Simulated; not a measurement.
**Li3ZrN: what a guessed cell relaxes into**

Where does this trial cell of Li3ZrN go when cell and atoms are let free?

Method: DFT PBE, scalar-relativistic, plane waves, PAW.

**1. The system as given**

It takes space group Pm-3m (No. 221, cubic). Conventional cell: a = 3.955 Å, b = 3.955 Å, c = 3.955 Å, α = 90.00°, β = 90.00°, γ = 90.00°. Around Li (site symmetry 4/mmm) lie 2 Zr at 1.98 Å and 8 Li at 2.80 Å and 4 N at 2.80 Å. Zr (site symmetry m-3m) has 6 Li at 1.98 Å in its first shell of neighbours. N (site symmetry m-3m) is surrounded by 12 Li at 2.80 Å.

Structure file:

```xyz
5
Lattice="3.9554 0.0000 0.0000 0.0000 3.9554 0.0000 0.0000 0.0000 3.9554" Properties=species:S:1:pos:R:3 pbc="T T T"
Li    0.0000    1.9777    1.9777
Li    1.9777    0.0000    1.9777
Li    1.9777    1.9777    0.0000
Zr    1.9777    1.9777    1.9777
N     0.0000    0.0000    0.0000
```

A structure generator made this guess: species swapped into a database cell of Ca3SbN (Pm-3m, No. 221), with Li on the Ca sites and Zr on the Sb sites. Lengths come from tabulated atomic sizes and are only a guess.

**2. The guess as it stands, on a coarse mesh**

Contents of input.yaml:

```yaml
crystal:
  lattice:
    - [3.95536788, 0.0, 0.0]
    - [0.0, 3.95536788, 0.0]
    - [0.0, 0.0, 3.95536788]
  atoms:
    - { symbol: Li, position: [0.0, 0.5, 0.5] }
    - { symbol: Li, position: [0.5, 0.0, 0.5] }
    - { symbol: Li, position: [0.5, 0.5, 0.0] }
    - { symbol: Zr, position: [0.5, 0.5, 0.5] }
    - { symbol: "N", position: [0.0, 0.0, 0.0] }
basis:
  ecutwfc: 420
kpoints:
  mp_grid: { grid: [4, 4, 4] }
hamiltonian:
  xc: pbe
scf:
  occupations: { method: gaussian, width: 0.1 }
  lower_state_search: "off"
output:
  forces: true
  stress: true
  eigenvalues: true
```

Started as:

```bash
dft run input.yaml --threads 1 --pin off --max-ram 2560MiB --backend cpu --events-out ev --progress --plain --runs-dir out
```

The program printed, cut to the lines that bear on the results:

```text
[...]
SCF converged after 7 iterations
Free energy (F): -5166.845698 eV
[...]
E sigma→0 (E₀):  -5166.831456 eV
Entropy (-TS):   -0.028485 eV (-5.697 meV/atom)
Fermi energy:    8.061709 eV
[...]
--- Forces (eV/Å), atoms counted from 1 ---
  atom   1  Li     0.00000000     0.00000000    -0.00000000
  atom   2  Li     0.00000000    -0.00000000     0.00000000
  atom   3  Li     0.00000000    -0.00000000    -0.00000000
  atom   4  Zr     0.00000000    -0.00000000     0.00000000
  atom   5  N     -0.00000000    -0.00000000     0.00000000
[...]
--- Stress (GPa, compression-positive) ---
       21.695218      -0.000000       0.000000
       -0.000000      21.695218      -0.000000
        0.000000      -0.000000      21.695218
  P = ⅓ Tr σ = 21.6952 GPa (216.952 kbar)
--- Band table (eV; the first three rows and the last of 10) ---
  k-point 0: bands = ["-41.6890", "-40.1602", "-40.1602", "-39.4138", "-19.4385", "-19.4385", "-19.4385", "-4.9398", "6.1145", "6.1145", "6.1145", "6.7116", "8.6653", "8.6653", "8.8308", "8.8308", "8.8308", "13.1174"]
[...]
```

Run time: 0.71 s. Hardware: 1 thread of AMD EPYC 9R45 (Zen 5), shared host; peak memory 0.34 GiB.

From the probe: pressure 21.7 GPa, largest force 0.00 eV/Å, gap on this mesh none (metal). A guess like this is first relaxed loosely on the coarse mesh.

**3. Rough relaxation on the coarse mesh**

Edit input.yaml of step 2 so:

```diff
@@ -24 +24,6 @@
   eigenvalues: true
+relax:
+  adjacent_minimum: "off"
+  f_tol: 0.04
+  max_steps: 70
+  cell: { stress_tol: 0.4 }
```

Started as:

```bash
dft run input.yaml --threads 1 --pin off --max-ram 2560MiB --backend cpu --events-out ev --progress --plain --runs-dir out
```

The program printed:

```text
Warning: RAYON_NUM_THREADS=1 ignored (pool sized by the plan → 1); use --threads N
Engine: dft, x86_64-unknown-linux-gnu
Pseudopotentials: kind: paw
Pseudopotential: Li, paw, valence charge 3, recommended cutoff 420 eV (normal), Li.paw
Pseudopotential: Zr, paw, valence charge 12, recommended cutoff 420 eV (normal), Zr.paw
Pseudopotential: N, paw, valence charge 5, recommended cutoff 420 eV (normal), N.paw
Functional definition: PBE
  parameter kappa = 0.804
  parameter beta = 0.06672455060314922
  exchange = pbe_x(kappa = kappa, mu = beta*pi^2/3)
  correlation = pbe_c(beta = beta)
Crystal: 5 atoms, lattice volume = 61.881 Å³
Basis set: ecut = 420 eV, 1213 PW (Γ), exchange–correlation on 54×54×54 points (8 copies of the dense FFT grid, shifted against one another)
Bands: 18, of which v1, the nominal top of the filled ones, is band 13 counted from 1 (12 counted from 0)
Symmetry: 48 space group operations
Space group: Pm-3m (ITA 221), of the structure as read, at distance tolerance 4.0e-5 Å
k-points: 10 of 64
Non-local potential: Li, projectors of the file, l = 0: 3, l = 1: 2, l = 2: 1
Non-local potential: Zr, projectors of the file, l = 0: 3, l = 1: 2, l = 2: 2, l = 3: 2
Non-local potential: N, projectors of the file, l = 0: 2, l = 1: 2, l = 2: 1
PAW form: soft (Blöchl's): semilocal exchange-correlation on the pseudo side does not see the compensation charge
PAW one-centre angular grid: Li, 110 points (default); XC on 64 Gauss nodes
PAW one-centre angular grid: Zr, 590 points (default); XC on 64 Gauss nodes
PAW one-centre angular grid: N, 110 points (default); XC on 64 Gauss nodes
Initial density: superposition of atomic densities (neutral atoms: chi_scale 0, normalization atom), corrected by the library's trained network
Initial wavefunctions: pseudopotential atomic-orbital guess
Functional: x = pbe(κ = 0.804, μ = 0.2195149727645171), c = pbe(β = 0.06672455060314922)
SCF iter   1: F=—  HF=-5166.903478 eV  |F-HF|=—  |Δ(HF+E_count)|=         —  Δρ=2.69e-2  dr2=2.89e-1  ethr=1.77e-3  ⟨swp⟩=5.3  Hψ=870  notcnv=0
preconditioner: auto → Resta (q_TF=auto, 2.361 Å⁻¹)  ε∞=11.9  [insulator: Δε(μ)=0.142 eV  Ē_g=4.949 eV  σ=0.100 eV  W_gap=0.50  n_scr=18 (ndim 8)  ℏωp=16.4 eV  f_vac=0.000  D(μ)=5.70/eV (n_scr^D=80)  ε∞_Penn≈11.9]
SCF iter   2: F=—  HF=-5166.860396 eV  |F-HF|=—  |Δ(HF+E_count)|=   4.31e-2  Δρ=1.54e-2  dr2=1.00e-1  ethr=1.11e-3  ⟨swp⟩=1.9  Hψ=286  notcnv=0  defer=2
preconditioner: auto → Kerker (q_TF=auto, 2.361 Å⁻¹)  [metal: Δε(μ)=0.027 eV  Ē_g=5.005 eV  σ=0.100 eV  W_gap=0.15  n_scr=18 (ndim 8)  ℏωp=16.4 eV  f_vac=0.000  D(μ)=5.60/eV (n_scr^D=80)]
SCF iter   3: F=—  HF=-5166.845340 eV  |F-HF|=—  |Δ(HF+E_count)|=   1.51e-2  Δρ=1.34e-3  dr2=9.78e-4  ethr=3.87e-4  ⟨swp⟩=2.0  Hψ=247  notcnv=0  defer=3
SCF iter   4: F=—  HF=-5166.845443 eV  |F-HF|=—  |Δ(HF+E_count)|=   1.03e-4  Δρ=4.53e-4  dr2=1.12e-4  ethr=3.76e-6  ⟨swp⟩=2.0  Hψ=288  notcnv=0  defer=3
SCF iter   5: F=—  HF=-5166.845464 eV  |F-HF|=—  |Δ(HF+E_count)|=   2.03e-5  Δρ=9.11e-5  dr2=3.49e-6  ethr=4.31e-7  ⟨swp⟩=1.9  Hψ=254  notcnv=0  defer=3
SCF iter   6: F=—  HF=-5166.845698 eV  |F-HF|=—  |Δ(HF+E_count)|=   2.35e-4  Δρ=1.63e-5  dr2=1.34e-7  ethr=1.34e-8  ⟨swp⟩=2.0  Hψ=305  notcnv=0  defer=3
SCF iter   7: F=-5166.845698 eV  HF=-5166.845698 eV  |F-HF|=7.68e-9  |Δ(HF+E_count)|=   7.37e-8  Δρ=4.72e-6  dr2=1.26e-8  ethr=3.85e-10  ⟨swp⟩=6.1  Hψ=691  notcnv=0
SCF 1 converged in 7 iterations: F = -5166.845698 eV  dr2 = 1.26e-8
relax step   1: F+E_penalty+E_count = -5166.84569845 eV  Δ(F+E_penalty+E_count) = +0.000e0 eV  max|allowed force component| = 2.075e-29 eV/Å  Δτ_max = 0.0000 Å  P = +21.695 GPa  Ω = 61.881 Å³  (7 SCF iters, dr2 threshold 1.00e-7 eV, accepted)
Crystal: 5 atoms, lattice volume = 69.917 Å³
Basis set: ecut = 420 eV, 1357 PW (Γ), exchange–correlation on 54×54×54 points (8 copies of the dense FFT grid, shifted against one another)
Initial density: handed on by an earlier stage of this run
Initial wavefunctions: those handed on with the density
SCF iter   1: F=—  HF=-5168.111810 eV  |F-HF|=—  |Δ(HF+E_count)|=         —  Δρ=4.85e-2  dr2=3.80e0  ethr=3.10e-3  ⟨swp⟩=4.4  Hψ=727  notcnv=0
preconditioner: auto → Kerker (q_TF=auto, 2.314 Å⁻¹)  [metal: Δε(μ)=0.106 eV  Ē_g=4.985 eV  σ=0.100 eV  W_gap=0.44  n_scr=18 (ndim 8)  ℏωp=15.4 eV  f_vac=0.000  D(μ)=5.93/eV (n_scr^D=80)]
SCF iter   2: F=—  HF=-5167.823028 eV  |F-HF|=—  |Δ(HF+E_count)|=   2.89e-1  Δρ=2.25e-2  dr2=9.41e-1  ethr=3.10e-3  ⟨swp⟩=1.8  Hψ=271  notcnv=0  defer=1
preconditioner: auto → Resta (q_TF=auto, 2.314 Å⁻¹)  ε∞=11.3  [insulator: Δε(μ)=0.143 eV  Ē_g=4.804 eV  σ=0.100 eV  W_gap=0.53  n_scr=18 (ndim 8)  ℏωp=15.4 eV  f_vac=0.000  D(μ)=6.41/eV (n_scr^D=80)  ε∞_Penn≈11.3]
SCF iter   3: F=—  HF=-5167.738419 eV  |F-HF|=—  |Δ(HF+E_count)|=   8.46e-2  Δρ=6.81e-3  dr2=4.71e-2  ethr=3.10e-3  ⟨swp⟩=1.9  Hψ=214  notcnv=0  defer=1
SCF iter   4: F=—  HF=-5167.735990 eV  |F-HF|=—  |Δ(HF+E_count)|=   2.43e-3  Δρ=2.36e-3  dr2=1.02e-2  ethr=1.81e-4  ⟨swp⟩=1.3  Hψ=250  notcnv=0  defer=1
SCF iter   5: F=—  HF=-5167.735161 eV  |F-HF|=—  |Δ(HF+E_count)|=   8.30e-4  Δρ=4.22e-4  dr2=3.04e-4  ethr=3.93e-5  ⟨swp⟩=1.0  Hψ=177  notcnv=0  defer=1
SCF iter   6: F=—  HF=-5167.735037 eV  |F-HF|=—  |Δ(HF+E_count)|=   1.23e-4  Δρ=1.06e-4  dr2=1.44e-5  ethr=1.17e-6  ⟨swp⟩=1.2  Hψ=184  notcnv=0  defer=1
SCF iter   7: F=—  HF=-5167.735037 eV  |F-HF|=—  |Δ(HF+E_count)|=   1.29e-7  Δρ=4.76e-5  dr2=3.24e-6  ethr=5.55e-8  ⟨swp⟩=1.0  Hψ=177  notcnv=0  defer=1
SCF iter   8: F=-5167.735037 eV  HF=-5167.735037 eV  |F-HF|=2.13e-8  |Δ(HF+E_count)|=   1.78e-7  Δρ=5.48e-6  dr2=3.54e-8  ethr=1.92e-9  ⟨swp⟩=4.1  Hψ=696  notcnv=0
SCF 2 converged in 8 iterations: F = -5167.735037 eV  dr2 = 3.54e-8
relax step   2: F+E_penalty+E_count = -5167.73503698 eV  Δ(F+E_penalty+E_count) = -8.893e-1 eV  max|allowed force component| = 8.401e-30 eV/Å  Δτ_max = 0.0000 Å  P = +14.888 GPa  Ω = 69.917 Å³  energy of the carried Pulay correction = -6.503e-3 eV  (8 SCF iters, dr2 threshold 5.00e-7 eV, accepted)
Crystal: 5 atoms, lattice volume = 80.201 Å³
Basis set: ecut = 420 eV, 1551 PW (Γ), exchange–correlation on 54×54×54 points (8 copies of the dense FFT grid, shifted against one another)
SCF iter   1: F=—  HF=-5169.026914 eV  |F-HF|=—  |Δ(HF+E_count)|=         —  Δρ=5.57e-2  dr2=6.06e0  ethr=3.10e-3  ⟨swp⟩=4.5  Hψ=750  notcnv=0
preconditioner: auto → Resta (q_TF=auto, 2.261 Å⁻¹)  ε∞=10.9  [insulator: Δε(μ)=0.099 eV  Ē_g=4.561 eV  σ=0.100 eV  W_gap=0.51  n_scr=18 (ndim 8)  ℏωp=14.4 eV  f_vac=0.000  D(μ)=5.59/eV (n_scr^D=56)  ε∞_Penn≈10.9]
SCF iter   2: F=—  HF=-5168.665497 eV  |F-HF|=—  |Δ(HF+E_count)|=   3.61e-1  Δρ=2.84e-2  dr2=1.79e0  ethr=3.10e-3  ⟨swp⟩=1.6  Hψ=271  notcnv=0
SCF iter   3: F=—  HF=-5168.511821 eV  |F-HF|=—  |Δ(HF+E_count)|=   1.54e-1  Δρ=6.11e-3  dr2=4.55e-2  ethr=3.10e-3  ⟨swp⟩=2.0  Hψ=231  notcnv=0
SCF iter   4: F=—  HF=-5168.506156 eV  |F-HF|=—  |Δ(HF+E_count)|=   5.66e-3  Δρ=2.91e-3  dr2=1.27e-2  ethr=1.75e-4  ⟨swp⟩=2.5  Hψ=367  notcnv=0  defer=1
SCF iter   5: F=—  HF=-5168.505028 eV  |F-HF|=—  |Δ(HF+E_count)|=   1.13e-3  Δρ=9.40e-4  dr2=1.53e-3  ethr=4.87e-5  ⟨swp⟩=1.0  Hψ=179  notcnv=0  defer=1
SCF iter   6: F=—  HF=-5168.504882 eV  |F-HF|=—  |Δ(HF+E_count)|=   1.47e-4  Δρ=1.59e-4  dr2=2.81e-5  ethr=5.87e-6  ⟨swp⟩=1.6  Hψ=207  notcnv=0  defer=1
SCF iter   7: F=—  HF=-5168.504627 eV  |F-HF|=—  |Δ(HF+E_count)|=   2.55e-4  Δρ=3.98e-5  dr2=8.97e-7  ethr=1.08e-7  ⟨swp⟩=2.0  Hψ=301  notcnv=0  defer=1
SCF iter   8: F=-5168.504627 eV  HF=-5168.504628 eV  |F-HF|=2.83e-7  |Δ(HF+E_count)|=   5.56e-7  Δρ=1.51e-5  dr2=3.48e-7  ethr=1.92e-9  ⟨swp⟩=5.8  Hψ=796  notcnv=0
SCF 3 converged in 8 iterations: F = -5168.504627 eV  dr2 = 3.48e-7
relax step   3: F+E_penalty+E_count = -5168.50462732 eV  Δ(F+E_penalty+E_count) = -7.696e-1 eV  max|allowed force component| = 6.834e-30 eV/Å  Δτ_max = 0.0000 Å  P = +9.504 GPa  Ω = 80.201 Å³  energy of the carried Pulay correction = -1.376e-2 eV  (8 SCF iters, dr2 threshold 5.00e-7 eV, accepted)
[... from here on, the SCF cycles and remarks between the steps are left out ...]
relax step   4: F+E_penalty+E_count = -5168.99753174 eV  Δ(F+E_penalty+E_count) = -4.929e-1 eV  max|allowed force component| = 5.829e-30 eV/Å  Δτ_max = 0.0000 Å  P = +4.755 GPa  Ω = 91.748 Å³  energy of the carried Pulay correction = -2.078e-2 eV  (8 SCF iters, dr2 threshold 5.00e-7 eV, accepted)
relax step   5: F+E_penalty+E_count = -5169.20506726 eV  Δ(F+E_penalty+E_count) = -2.075e-1 eV  max|allowed force component| = 3.450e-30 eV/Å  Δτ_max = 0.0000 Å  P = +0.956 GPa  Ω = 104.026 Å³  energy of the carried Pulay correction = -2.720e-2 eV  (9 SCF iters, dr2 threshold 5.00e-7 eV, accepted)
relax step   6: F+E_penalty+E_count = -5169.21381300 eV  Δ(F+E_penalty+E_count) = -8.746e-3 eV  max|allowed force component| = 1.377e-30 eV/Å  Δτ_max = 0.0000 Å  P = -0.017 GPa  Ω = 107.646 Å³  energy of the carried Pulay correction = -2.892e-2 eV  (7 SCF iters, dr2 threshold 5.00e-7 eV, accepted)
relax step   7: F+E_penalty+E_count = -5169.57192410 eV  Δ(F+E_penalty+E_count) = -3.581e-1 eV  max|allowed force component| = 1.041e-29 eV/Å  Δτ_max = 0.0000 Å  P = +3.002 GPa  Ω = 107.646 Å³  stress off target by 3.00e0 GPa  SCF on the basis re-selected at this cell (its energy is not comparable with the rows above)  (8 SCF iters)
relax step   8: F+E_penalty+E_count = -5169.73291827 eV  Δ(F+E_penalty+E_count) = -1.610e-1 eV  max|allowed force component| = 6.794e-30 eV/Å  Δτ_max = 0.0000 Å  P = +1.660 GPa  Ω = 119.612 Å³  energy of the carried Pulay correction = -8.930e-3 eV  (9 SCF iters, dr2 threshold 5.00e-7 eV, accepted)
relax step   9: F+E_penalty+E_count = -5169.80687414 eV  Δ(F+E_penalty+E_count) = -7.396e-2 eV  max|allowed force component| = 5.450e-30 eV/Å  Δτ_max = 0.0000 Å  P = +0.306 GPa  Ω = 134.212 Å³  energy of the carried Pulay correction = -2.384e-2 eV  (10 SCF iters, dr2 threshold 5.00e-7 eV, accepted)
relax step  10: F+E_penalty+E_count = -5169.80674220 eV  Δ(F+E_penalty+E_count) = +1.319e-4 eV  max|allowed force component| = 5.620e-29 eV/Å  Δτ_max = 0.0000 Å  P = -0.024 GPa  Ω = 138.023 Å³  energy of the carried Pulay correction = -2.731e-2 eV  (10 SCF iters, accepted)
Basis set: ecut = 420 eV, 2721 PW (Γ), exchange–correlation on 72×72×72 points (8 copies of the dense FFT grid, shifted against one another)
iter 1 solved again at ethr=5.44e-5 eV; its pass at ethr=3.10e-3 eV (dr2=1.42e-2 eV) is discarded
SCF iter   1: F=—  HF=-5169.846281 eV  |F-HF|=—  |Δ(HF+E_count)|=         —  Δρ=2.13e-3  dr2=1.09e-2  ethr=5.44e-5  ⟨swp⟩=1.4  Hψ=1040  notcnv=0
preconditioner: auto → Kerker (q_TF=auto, 2.066 Å⁻¹)  [metal: Δε(μ)=0.012 eV  Ē_g=1.337 eV  σ=0.100 eV  W_gap=0.07  n_scr=18 (ndim 8)  ℏωp=10.0 eV  f_vac=0.000  D(μ)=21.50/eV (n_scr^D=364)]
SCF iter   2: F=—  HF=-5169.849947 eV  |F-HF|=—  |Δ(HF+E_count)|=   3.67e-3  Δρ=8.53e-4  dr2=1.50e-3  ethr=4.19e-5  ⟨swp⟩=1.0  Hψ=180  notcnv=0
SCF iter   3: F=—  HF=-5169.851267 eV  |F-HF|=—  |Δ(HF+E_count)|=   1.32e-3  Δρ=1.69e-4  dr2=4.39e-5  ethr=5.78e-6  ⟨swp⟩=1.0  Hψ=180  notcnv=0
SCF iter   4: F=—  HF=-5169.851356 eV  |F-HF|=—  |Δ(HF+E_count)|=   8.87e-5  Δρ=4.88e-5  dr2=4.66e-6  ethr=1.69e-7  ⟨swp⟩=2.3  Hψ=281  notcnv=0
SCF iter   5: F=—  HF=-5169.851359 eV  |F-HF|=—  |Δ(HF+E_count)|=   3.65e-6  Δρ=1.18e-5  dr2=1.89e-7  ethr=1.79e-8  ⟨swp⟩=1.1  Hψ=181  notcnv=0
SCF iter   6: F=—  HF=-5169.851359 eV  |F-HF|=—  |Δ(HF+E_count)|=   6.12e-7  Δρ=5.06e-6  dr2=3.70e-8  ethr=7.26e-10  ⟨swp⟩=2.2  Hψ=239  notcnv=0
SCF iter   7: F=-5169.851359 eV  HF=-5169.851359 eV  |F-HF|=5.43e-10  |Δ(HF+E_count)|=   5.66e-9  Δρ=1.01e-6  dr2=1.29e-9  ethr=1.23e-11  ⟨swp⟩=3.0  Hψ=685  notcnv=0
SCF 11 converged in 7 iterations: F = -5169.851359 eV  dr2 = 1.29e-9
relax step  11: F+E_penalty+E_count = -5169.85135872 eV  Δ(F+E_penalty+E_count) = -4.462e-2 eV  max|allowed force component| = 9.737e-29 eV/Å  Δτ_max = 0.0000 Å  P = +0.279 GPa  Ω = 138.023 Å³  stress off target by 2.79e-1 GPa  SCF on the basis re-selected at this cell (its energy is not comparable with the rows above)  (7 SCF iters)
basis re-selected at this cell: Δ(F+E_penalty+E_count) = -4.462e-2 eV, ΔP = +0.303 GPa vs the last step (what re-selecting the basis moved, of the pressure what is left beyond the Pulay correction that the steps carried, after the strain that the cell walked since its last selection, with what the two solves' SCF thresholds leave and, on support functions, any second-order correction that the steps lacked; it is no measure of the basis error at this ecutwfc). The dense FFT grid was sized anew with the basis: this SCF ran on 36×36×36 points, the steps before it on 32×32×32, so part of this shift can come from that change (see relax.cell in the input reference). This SCF's stress stands 2.79e-1 GPa from its target on what of the cell is left free (relax.cell.stress_tol is 4.00e-1 GPa) and its largest allowed force component is 9.74e-29 eV/Å (relax.f_tol is 4.00e-2 eV/Å): within both
SCF converged after 7 iterations
Free energy (F): -5169.851359 eV
Harris-Foulkes:  -5169.851359 eV  (|F-HF|=5.43e-10)
Internal energy: -5169.744114 eV  (E = F + TS)
E sigma→0 (E₀):  -5169.797736 eV
Entropy (-TS):   -0.107245 eV (-21.449 meV/atom)
Fermi energy:    1.461961 eV
--- Per-component energies (eV) ---
  E_band       = -536.137626
  E_kinetic    = 512.366730
  E_local      = -1897.147701  (includes V_loc(G=0)·N_el)
  E_nonlocal   = 33.220032
  E_hartree    = 623.559708
  E_xc         = -243.374932
  E_vxc        = -294.550702  (∫ρ·V_xc dr)
  E_paw        = -3143.811229  (= ΣΔE_a)
  E_vpaw       = -137.144751  (= ΣTr[D̂ρ^β])
  E_aug_tail   = 0.000094  (compensation charges beyond the density's cutoff)
  E_ewald      = -1054.556816
  E_smearing   = -0.107245  (= −TS)
  E_closure    = -0.000000  (closes the sum)
  Σ components = -5169.851359   (vs F -5169.851359, Δ=0.00e0)
--- Forces (eV/Å), atoms counted from 1 ---
  atom   1  Li    -0.00000000     0.00000000    -0.00000000
  atom   2  Li     0.00000000     0.00000000     0.00000000
  atom   3  Li     0.00000000     0.00000000    -0.00000000
  atom   4  Zr     0.00000000     0.00000000    -0.00000000
  atom   5  N      0.00000000     0.00000000    -0.00000000
  max |Σ_I F_I| component: 1.44e-28 eV/Å
--- Stress (GPa, compression-positive) ---
        0.278857      -0.000000      -0.000000
       -0.000000       0.278857       0.000000
       -0.000000       0.000000       0.278857
  P = ⅓ Tr σ = 0.2789 GPa (2.789 kbar)
--- Band table (eV; the first three rows and the last of 10) ---
  k-point 0: bands = ["-47.8168", "-45.4304", "-45.4304", "-45.4264", "-25.9280", "-25.9280", "-25.9280", "-9.9027", "-0.8254", "1.0908", "1.0908", "1.0908", "1.4311", "1.4311", "2.2442", "2.2442", "2.2442", "3.8038"]
  k-point 1: bands = ["-47.8161", "-45.4308", "-45.4304", "-45.4272", "-25.9279", "-25.9279", "-25.9244", "-9.8975", "-0.7777", "1.0369", "1.0590", "1.0590", "1.4802", "1.5683", "2.1718", "2.1718", "2.2593", "2.8189"]
  k-point 2: bands = ["-47.8153", "-45.4315", "-45.4304", "-45.4277", "-25.9278", "-25.9278", "-25.9209", "-9.8922", "-0.7408", "1.0187", "1.0187", "1.3394", "1.5325", "1.5797", "1.8581", "2.1347", "2.1347", "2.2746"]
  k-point 9: bands = ["-47.8123", "-45.4315", "-45.4315", "-45.4315", "-25.9205", "-25.9205", "-25.9205", "-9.8737", "0.3154", "0.3154", "0.3154", "0.4559", "1.4080", "1.4080", "2.1231", "2.1231", "2.1231", "3.1630"]
--- Relaxed structure (9 steps of the walk, 9 accepted, 2 SCFs on fresh bases) ---
  F+E_penalty+E_count = -5169.85135872 eV   max|allowed force component| = 9.737e-29 eV/Å   (the final SCF, on the basis selected at the relaxed cell)
  cell:  # Å, volume = 138.0232 Å³
    - [5.167938670526779, 2.4395112628904983e-33, 1.9259299443872355e-33]
    - [4.49383653690355e-33, 5.167938670526779, 1.2839532962581572e-34]
    - [2.182720603638867e-33, 1.2839532962581572e-34, 5.167938670526779]
  atoms:
    - { symbol: Li, position: [-1.2594881034129544e-33, 0.49999999999999994, 0.49999999999999994] }
    - { symbol: Li, position: [0.49999999999999994, 1.817817881214953e-34, 0.49999999999999994] }
    - { symbol: Li, position: [0.49999999999999994, 0.49999999999999994, -1.42828547809725e-34] }
    - { symbol: Zr, position: [0.49999999999999994, 0.49999999999999994, 0.49999999999999994] }
    - { symbol: N, position: [4.193965540230711e-33, 1.168597209352599e-34, 5.193765374899042e-35] }
```

Wall time 7.8 s (1 thread of AMD EPYC 9R45 (Zen 5), shared host); peak memory 0.42 GiB.

The steps of the relaxation:

| step | energy from step 1 (eV/cell) | largest force component (eV/Å) | pressure (GPa) | volume (Å³) |
| --- | --- | --- | --- | --- |
| 1 | 0.0000 | 0.0000 | 21.70 | 61.88 |
| 2 | -0.8893 | 0.0000 | 14.89 | 69.92 |
| 3 | -1.6589 | 0.0000 | 9.50 | 80.20 |
| 4 | -2.1518 | 0.0000 | 4.76 | 91.75 |
| 5 | -2.3594 | 0.0000 | 0.96 | 104.03 |
| 6 | -2.3681 | 0.0000 | -0.02 | 107.65 |
| 7 | -2.7262 | 0.0000 | 3.00 | 107.65 |
| 8 | -2.8872 | 0.0000 | 1.66 | 119.61 |
| 9 | -2.9612 | 0.0000 | 0.31 | 134.21 |
| 10 | -2.9610 | 0.0000 | -0.02 | 138.02 |
| 11 | -3.0057 | 0.0000 | 0.28 | 138.02 |

Step 1 is the start. Steps 7, 11 each repeat the geometry before them on a plane-wave basis chosen anew, so the energy can jump there without any move.

|  | before | after | change |
| --- | --- | --- | --- |
| a (Å) | 3.955 | 5.168 | +30.7 % |
| b (Å) | 3.955 | 5.168 | +30.7 % |
| c (Å) | 3.955 | 5.168 | +30.7 % |
| volume (Å³/atom) | 12.38 | 27.60 | +123.0 % |
| shortest distance (Å) | 1.978 | 2.584 | +30.7 % |
| space group (0.01 Å) | Pm-3m | Pm-3m | same |

Forces and stress were held to the start's 48 operations: a distortion of lower symmetry was not tested.

(Part 1 of 4 ends here.)
